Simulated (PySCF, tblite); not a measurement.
**C₂H₁₁BrGeSi₂: geometry, infrared bands and NMR shifts**

Aim: predict the infrared bands and NMR shifts of C₂H₁₁BrGeSi₂ (`C[Si@H]([GeH3])C[SiH2]Br`).

The runs use tblite 0.8.0 and PySCF 2.14.0, with density-fitted response routines of our own; the level of theory stands in each step. All values are computed, except where a source is named. Atoms count from 0, in the outputs and in this text.

## 1. Starting geometry

17 atoms, charge 0, multiplicity 1; geometry from: force field or distance geometry start.

Bonds of the start (Å): C0–Si1 1.84, Si1–Ge2 2.32, Si1–C3 1.84, C3–Si4 1.85, Si4–Br5 2.26, C0–H6 1.13, C0–H7 1.10, C0–H8 1.12, Si1–H9 1.46, Ge2–H10 1.57, Ge2–H11 1.55, Ge2–H12 1.55, C3–H13 1.11, C3–H14 1.10, Si4–H15 1.48, Si4–H16 1.47.

## 2. Optimising the geometry with GFN2-xTB

The job: settings as JSON, then the geometry in Å.

```
{"job": {"kind": "relax", "xc": "GFN2-xTB", "basis": "xTB"}, "charge": 0, "multiplicity": 1}
C     -0.154000     1.716700     0.684700
Si    -0.532600     0.395100    -0.544700
Ge    -2.530100    -0.631900     0.023200
C      0.729700    -0.929400    -0.684700
Si     2.319500    -0.633500     0.217800
Br     3.660300     0.803900    -0.899500
H     -1.106500     2.247000     0.978000
H      0.332600     1.387800     1.614900
H      0.469200     2.513100     0.212900
H     -0.688100     1.023600    -1.851200
H     -3.535200    -0.530200    -1.177200
H     -3.128200    -0.027100     1.322000
H     -2.284400    -2.146100     0.272400
H      0.309100    -1.878200    -0.285500
H      0.940300    -1.104200    -1.749200
H      3.035000    -1.928000     0.229500
H      2.156400    -0.266400     1.626700
```

Command:

```sh
> OMP_NUM_THREADS=1 python probes_run.py task.json out
```

The driver reads the jobs from task.json and runs them one after another.

The log of the run:

```text
step      E/eV     max force
  0    -527.28780    2.253
  1    -527.45403    0.791
  2    -527.52169    0.595
  3    -527.57206    0.585
  4    -527.61336    0.528
  5    -527.64532    0.476
  6    -527.67570    0.387
  7    -527.69386    0.361
  8    -527.70609    0.249
  9    -527.71386    0.244
 10    -527.71886    0.199
 11    -527.72232    0.144
 12    -527.72481    0.141
 13    -527.72680    0.099
 14    -527.72854    0.108
 15    -527.72998    0.118
 16    -527.73106    0.099
 17    -527.73187    0.081
 18    -527.73266    0.080
 19    -527.73370    0.095
 20    -527.73508    0.141
 21    -527.73657    0.140
 22    -527.73778    0.089
 23    -527.73873    0.102
 24    -527.73968    0.092
 25    -527.74070    0.096
 26    -527.74174    0.083
 27    -527.74276    0.082
 28    -527.74396    0.097
 29    -527.74575    0.122
 30    -527.74826    0.150
 31    -527.75062    0.128
 32    -527.75237    0.108
 33    -527.75393    0.105
 34    -527.75557    0.119
 35    -527.75746    0.117
 36    -527.75958    0.122
 37    -527.76167    0.146
 38    -527.76387    0.163
 39    -527.76582    0.165
 40    -527.76761    0.102
 41    -527.76829    0.044
 42    -527.76856    0.046
 43    -527.76886    0.048
 44    -527.76935    0.067
 45    -527.76999    0.079
 46    -527.77060    0.065
 47    -527.77099    0.037
 48    -527.77121    0.030
 49    -527.77138    0.028
 50    -527.77157    0.030
 51    -527.77175    0.037
 52    -527.77187    0.026
 53    -527.77196    0.019
 54    -527.77203    0.021
 55    -527.77213    0.040
 56    -527.77228    0.051
 57    -527.77247    0.047
 58    -527.77264    0.035
 59    -527.77276    0.030
 60    -527.77283    0.029
 61    -527.77291    0.027
 62    -527.77304    0.039
 63    -527.77321    0.054
 64    -527.77341    0.049
 65    -527.77358    0.031
 66    -527.77373    0.035
 67    -527.77390    0.049
 68    -527.77416    0.057
 69    -527.77443    0.050
 70    -527.77461    0.028
 71    -527.77472    0.026
 72    -527.77484    0.032
 73    -527.77500    0.044
 74    -527.77521    0.040
 75    -527.77538    0.027
 76    -527.77550    0.027
 77    -527.77562    0.026
 78    -527.77581    0.039
 79    -527.77607    0.046
 80    -527.77632    0.036
 81    -527.77649    0.033
 82    -527.77666    0.047
 83    -527.77692    0.062
 84    -527.77761    0.079
 85    -527.77844    0.078
 86    -527.77924    0.062
 87    -527.77983    0.054
 88    -527.78037    0.062
 89    -527.78084    0.099
 90    -527.78176    0.090
 91    -527.78348    0.085
 92    -527.78498    0.100
 93    -527.78617    0.143
 94    -527.78766    0.117
 95    -527.78964    0.067
 96    -527.79046    0.067
 97    -527.79121    0.058
 98    -527.79209    0.073
 99    -527.79293    0.070
100    -527.79391    0.063
101    -527.79462    0.059
102    -527.79520    0.072
103    -527.79619    0.101
104    -527.79756    0.115
105    -527.79870    0.091
106    -527.79928    0.045
107    -527.79959    0.039
108    -527.79991    0.048
109    -527.80040    0.078
110    -527.80107    0.066
111    -527.80166    0.046
112    -527.80208    0.044
113    -527.80250    0.047
114    -527.80283    0.036
115    -527.80307    0.042
116    -527.80326    0.032
117    -527.80350    0.032
118    -527.80376    0.045
119    -527.80392    0.033
120    -527.80398    0.018
121    -527.80401    0.011
122    -527.80403    0.014
123    -527.80405    0.014
124    -527.80407    0.010
125    -527.80408    0.006
```

Along the way: (not every step is listed)

```
step  energy from step 0 (eV)  largest force (eV/Å)
   0                   0.0000                2.2527
   1                  -0.1662                0.7905
   2                  -0.2339                0.5945
   3                  -0.2843                0.5849
   4                  -0.3256                0.5276
   5                  -0.3575                0.4763
   6                  -0.3879                0.3869
   7                  -0.4061                0.3613
   8                  -0.4183                0.2492
  19                  -0.4459                0.0949
  30                  -0.4605                0.1502
  41                  -0.4805                0.0440
  52                  -0.4841                0.0257
  63                  -0.4854                0.0543
  74                  -0.4874                0.0399
  85                  -0.4906                0.0784
  96                  -0.5027                0.0666
 107                  -0.5118                0.0386
 118                  -0.5160                0.0448
 120                  -0.5162                0.0177
 121                  -0.5162                0.0110
 122                  -0.5162                0.0142
 123                  -0.5163                0.0140
 124                  -0.5163                0.0105
 125                  -0.5163                0.0062
```

Distances of close pairs at the start and the end, largest changes first:

```
   bond  before (Å)  after (Å)  change (Å)
 Si1–C3       1.835      1.918      +0.083
Ge2–H10       1.569      1.498      -0.071
 C0–Si1       1.844      1.900      +0.056
Ge2–H11       1.553      1.501      -0.052
Ge2–H12       1.554      1.503      -0.051
  C0–H6       1.129      1.087      -0.042
Si4–Br5       2.261      2.222      -0.039
 C3–Si4       1.852      1.886      +0.034
```

The next job starts from the end point, and lists it.

## 3. Vibrational analysis with GFN2-xTB

The job: settings as JSON, then the geometry in Å.

```
{"job": {"kind": "ir", "xc": "GFN2-xTB", "basis": "xTB"}, "charge": 0, "multiplicity": 1}
C     -0.198647     1.639592     0.923886
Si    -0.500254     0.364821    -0.452517
Ge    -2.654730    -0.543661    -0.256280
C      0.756337    -1.074256    -0.286060
Si     2.563395    -0.599520    -0.027700
Br     3.091265     0.956452    -1.524070
H     -0.974840     2.399856     0.910270
H     -0.212834     1.176609     1.908028
H      0.755373     2.144850     0.804402
H     -0.314115     0.997711    -1.765882
H     -3.568286    -0.319471    -1.422076
H     -3.455452    -0.029466     0.904274
H     -2.716882    -2.032993    -0.063836
H      0.454504    -1.715627     0.543954
H      0.675743    -1.689533    -1.184369
H      3.490648    -1.694285    -0.285377
H      2.801777     0.030952     1.263443
```

The log of the run:

```text
mode    cm-1     km/mol
  1     -11.3      0.16
  2      21.1      3.92
  3      44.7      4.35
  4      80.3      0.91
  5      91.8      1.52
  6     124.0      1.45
  7     142.1      5.48
  8     179.5     10.08
  9     208.3      2.07
 10     359.3     23.29
 11     367.9     34.14
 12     382.6     16.46
 13     406.0     10.42
 14     460.6     48.50
 15     583.6      3.02
 16     589.7     63.94
 17     625.1    284.89
 18     642.8     62.10
 19     675.4     83.10
 20     736.6    463.54
 21     756.1    227.24
 22     781.0    470.81
 23     799.3    456.46
 24     802.1    154.22
 25     825.8    129.05
 26     843.8     28.67
 27     894.4    128.84
 28     894.8    134.70
 29    1013.6     11.36
 30    1136.7    110.64
 31    1366.3     18.74
 32    1445.5      1.36
 33    1473.1      0.35
 34    1480.3      1.95
 35    1929.1    284.35
 36    2015.0    507.59
 37    2035.1    459.69
 38    2200.9    275.58
 39    2307.1    330.44
 40    2326.7    173.23
 41    2952.2     35.21
 42    2964.6      5.39
 43    3017.2     15.77
 44    3033.6     23.48
 45    3036.6     22.76
```

Which atoms move in the most intense modes:

```
cm⁻¹  km/mol                                 atoms
 625   284.9  H9 45 %, H16 14 %, C3 13 %, Si1 10 %
 737   463.5           H16 30 %, H15 26 %, C3 11 %
 781   470.8                    H15 41 %, H16 41 %
 799   456.5  H8 27 %, H6 11 %, H12 11 %, H10 10 %
1929   284.4          H12 46 %, H11 32 %, H10 21 %
2015   507.6                    H12 48 %, H11 46 %
2035   459.7                    H10 73 %, H11 21 %
2307   330.4                    H15 73 %, H16 23 %
```

## 4. Shielding tensors: PBE0/pcSseg-1

Same as in step 3 but for these lines:

```diff
@@ -1,2 +1,2 @@
-{"job": {"kind": "ir", "xc": "GFN2-xTB", "basis": "xTB"}, "charge": 0, "multiplicity": 1}
+{"job": {"kind": "nmr", "xc": "PBE0", "basis": "pcSseg-1"}, "charge": 0, "multiplicity": 1}
 C     -0.198647     1.639592     0.923886
```

Level: GIAO PBE0/pcSseg-1 NMR shielding, non-relativistic, gas phase.

The log of the run:

```text
coarse grid: 65128 points
cycle   1  E = -5311.5188294638  dE = -1.680e+00  |g| = 1.131e+00  |ddm| = 3.846e+00
cycle   2  E = -5311.4988838508  dE =  1.995e-02  |g| = 9.553e-01  |ddm| = 9.970e-01
cycle   3  E = -5311.6007762251  dE = -1.019e-01  |g| = 1.792e-01  |ddm| = 6.886e-01
cycle   4  E = -5311.6058045376  dE = -5.028e-03  |g| = 3.363e-02  |ddm| = 1.666e-01
cycle   5  E = -5311.6060433175  dE = -2.388e-04  |g| = 1.011e-02  |ddm| = 4.456e-02
cycle   6  E = -5311.6060688644  dE = -2.555e-05  |g| = 1.547e-03  |ddm| = 1.122e-02
cycle   7  E = -5311.6060692147  dE = -3.504e-07  |g| = 4.988e-04  |ddm| = 2.080e-03
final grid: 131472 points
cycle   8  E = -5311.6060936611  dE = -1.270e-07  |g| = 5.574e-04  |ddm| = 2.919e-03
cycle   9  E = -5311.6060936273  dE =  3.374e-08  |g| = 6.712e-04  |ddm| = 1.211e-03
cycle  10  E = -5311.6060937438  dE = -1.164e-07  |g| = 5.719e-05  |ddm| = 6.354e-04
cycle  11  E = -5311.6060937446  dE = -8.204e-10  |g| = 8.381e-06  |ddm| = 6.943e-05
converged SCF energy = -5311.6060937446

GIAO shielding tensors (ppm)
atom      isotropic    diamagn.    paramagn.     s11        s22        s33       span
  0 C      190.570     254.317     -63.747    187.287    191.457    192.967      5.680
  1 Si     391.211     880.528    -489.317    358.016    391.336    424.281     66.265
  2 Ge    1703.978    2757.378   -1053.401   1652.206   1693.473   1766.254    114.048
  3 C      185.306     259.520     -74.215    176.628    183.025    196.263     19.635
  4 Si     362.941     877.300    -514.358    303.294    379.336    406.194    102.900
  5 Br    2781.383    3125.575    -344.192   2677.788   2778.359   2888.002    210.214
  6 H       31.453      30.228       1.224     26.161     28.896     39.301     13.140
  7 H       31.514      32.068      -0.554     28.078     28.598     37.865      9.787
  8 H       30.907      31.253      -0.346     24.434     30.449     37.838     13.404
  9 H       26.900      29.703      -2.803     22.316     27.594     30.790      8.473
 10 H       28.584      29.479      -0.895     21.760     22.747     41.244     19.484
 11 H       28.728      29.857      -1.130     21.744     23.673     40.766     19.021
 12 H       28.745      30.027      -1.282     21.687     24.040     40.508     18.821
 13 H       31.723      33.288      -1.565     25.701     30.603     38.864     13.163
 14 H       31.197      31.769      -0.572     25.962     29.933     37.696     11.734
 15 H       26.182      26.830      -0.649     20.755     24.734     33.056     12.301
 16 H       26.380      28.347      -1.967     22.550     24.691     31.899      9.349
```

Run time: 50 s. Hardware: 1 thread of Arm Neoverse V2, shared host; peak memory 0.97 GiB.

The references, computed at this level on geometries of the same kind, shield at (ppm): ¹H TMS 31.72, ¹³C TMS 186.9, ²⁹Si TMS 349.2, ⁷³Ge GeMe4 1331, ⁷⁹Br HBr 2622. Their shielding less the atom's gives the shift. The references are single molecules in the gas phase. Atoms listed in one row are averaged.

```
        atoms                               environment  σ (ppm)  δ (ppm)
           C3                    sp3 CH2 bonded to 2 Si    185.3      1.6
           C0                methyl carbon bonded to Si    190.6     -3.6
          H15     hydrogen on a silicon bonded to C, Br    26.18     5.54
          H16     hydrogen on a silicon bonded to C, Br    26.38     5.34
           H9   hydrogen on a silicon bonded to 2 C, Ge    26.90     4.82
H10, H11, H12      hydrogen on a germanium bonded to Si    28.69     3.03
          H14     hydrogen on an sp3 CH2 bonded to 2 Si    31.20     0.52
   H6, H7, H8  hydrogen on a methyl carbon bonded to Si    31.29     0.43
          H13     hydrogen on an sp3 CH2 bonded to 2 Si    31.72    -0.01
          Si4              silicon bonded to C, Br, 2 H    362.9    -13.8
          Si1              silicon bonded to 2 C, Ge, H    391.2    -42.1
          Ge2               germanium bonded to Si, 3 H     1704     -373
          Br5                      bromine bonded to Si     2781     -159
```

Charges from the same density, by scheme (e):

```
atoms  Mulliken    IAO  Hirshfeld  ESP fit
   C0     -0.62  -0.71      -0.21    -0.51
  Si1      0.67   0.66       0.29     0.51
  Ge2     -0.19   0.15       0.18    -0.04
   C3     -0.87  -0.82      -0.25    -0.29
  Si4      0.72   0.74       0.34     0.24
  Br5     -0.38  -0.28      -0.11    -0.18
```

Mayer bond orders: C0–Si1 0.97, Si1–Ge2 0.88, Si1–C3 0.87, C3–Si4 0.94, Si4–Br5 0.90.

The fields below are evaluated on a grid from the run's orbitals.

Frontier orbitals at PBE0/pcSseg-1, with the share of their density that lies nearest to each atom:

```
orbital  energy (eV)                                       lies on
   HOMO        -8.10                  Br5 21 %; Ge2 17 %; Si1 15 %
   LUMO        -0.16  Si4 16 %; H15, H16 about 11 % each; Si1 11 %
```

ELF in a plane through or near 7 of the atoms.

Ten even steps from '0' (0.00) to '9' (1.00):
```
0000000000000000000000000000
0000000000000000000000000000
0000000000000000000000000000
0000000000022014761000000000
0000000000599549996000000000
0000000000799859994000000000
0000000000399583850000000000
0000000000025667500025530000
0000001442002687532379971000
0000013211324410484248861000
0000011371677831772533630000
0000586381931874643561210000
0005999835832531143223200000
0006999951378620048997200000
0003999810178610049997200000
0000366200034200026874100000
0000000000000000000100000000
0000000000000000000000000000
0000000000000000000000000000
0000000000000000000000000000
```
The map spans 12.3 Å across and 10.3 Å up, centred on the molecule. Atoms in the plane (x, y in Å): C0 (0.2, 1.9), Ge2 (2.6, -0.6), C3 (-0.8, -1.1), Si4 (-2.6, -0.5), H6 (1.0, 2.5), H8 (-0.7, 2.3), H15 (-3.5, -1.6).

log10 of the density (e/Å³) in the same plane.

Ten even steps from ' ' (-4.0) to '@' (1.9):
```
                                                        
                          ........                      
                      ..::::::::::....                  
                  ..::------======--::..                
                ..::--++++++++****==--::..              
          ....::::--==******####**++==::......          
        ..::::------==****##@@##**++----::::::....      
      ..::----========++++**##****====--====----::..    
    ..::--==++++++++====++******++++++++++++++==--::    
    ..::--==++****++++++++++******++********++==--::..  
    ..::==++++##@@##****************##%%##**++==--::..  
  ..::--==++**##%%##**####****++++**##@@@@**++==--::..  
  ..::--++************####**++++==++******++++==--::..  
  ..::--==++**++++++++******++======++****++==--::..    
    ..::====++========++++++==----==++++++==----::..    
    ....::------::::--====----::::----====--::::..      
        ..............::::::......::::::::::....        
                                      ....              
                                                        
                                                        
```
The map spans 12.3 Å across and 10.3 Å up, centred on the molecule. Atoms in the plane (x, y in Å): C0 (0.2, 1.9), Ge2 (2.6, -0.6), C3 (-0.8, -1.1), Si4 (-2.6, -0.5), H6 (1.0, 2.5), H8 (-0.7, 2.3), H15 (-3.5, -1.6).

On the surface of density 0.002 e/bohr³ the electrostatic potential runs from -0.54 V near Br5 to 1.20 V near H13.

## 5. Outcome

| quantity | value |
| --- | --- |
| strongest single infrared mode (GFN2-xTB) | 2015 cm⁻¹, 508 km/mol |
| zero-point energy (GFN2-xTB) | 70.1 kcal/mol |
| ¹³C shifts against TMS (PBE0/pcSseg-1) | 1.6, -3.6 ppm |
| ¹H shifts against TMS (PBE0/pcSseg-1, means over atoms taken as alike) | 5.54, 5.34, 4.82, 3.03, 0.52, 0.43, -0.01 ppm |
| ²⁹Si shifts against TMS (PBE0/pcSseg-1) | -13.8, -42.1 ppm |
| ⁷³Ge shifts against GeMe4 (PBE0/pcSseg-1) | -373 ppm |
| ⁷⁹Br shifts against HBr (PBE0/pcSseg-1) | -159 ppm |
| surface potential, least and greatest | -0.54 V and 1.20 V |

Relaxing lowered the energy by 0.516 eV in 125 steps; the close pair that moved most is Si1–C3, from 1.835 to 1.918 Å. The lowest mode is slightly imaginary (11i cm⁻¹), a soft motion within the noise of the Hessian, so the minimum is not strictly shown. The strongest single mode, at 2015 cm⁻¹, moves mainly H12 and H11. Unscaled tight-binding wavenumbers are off by several per cent, some by more. Its intensities can rank the bands wrongly. At PBE0/pcSseg-1: The largest span, 210 ppm, is at Br5, where the paramagnetic term is -344 ppm. Spin-orbit coupling is left out, which matters for shieldings and couplings at and beside the heavy atoms.
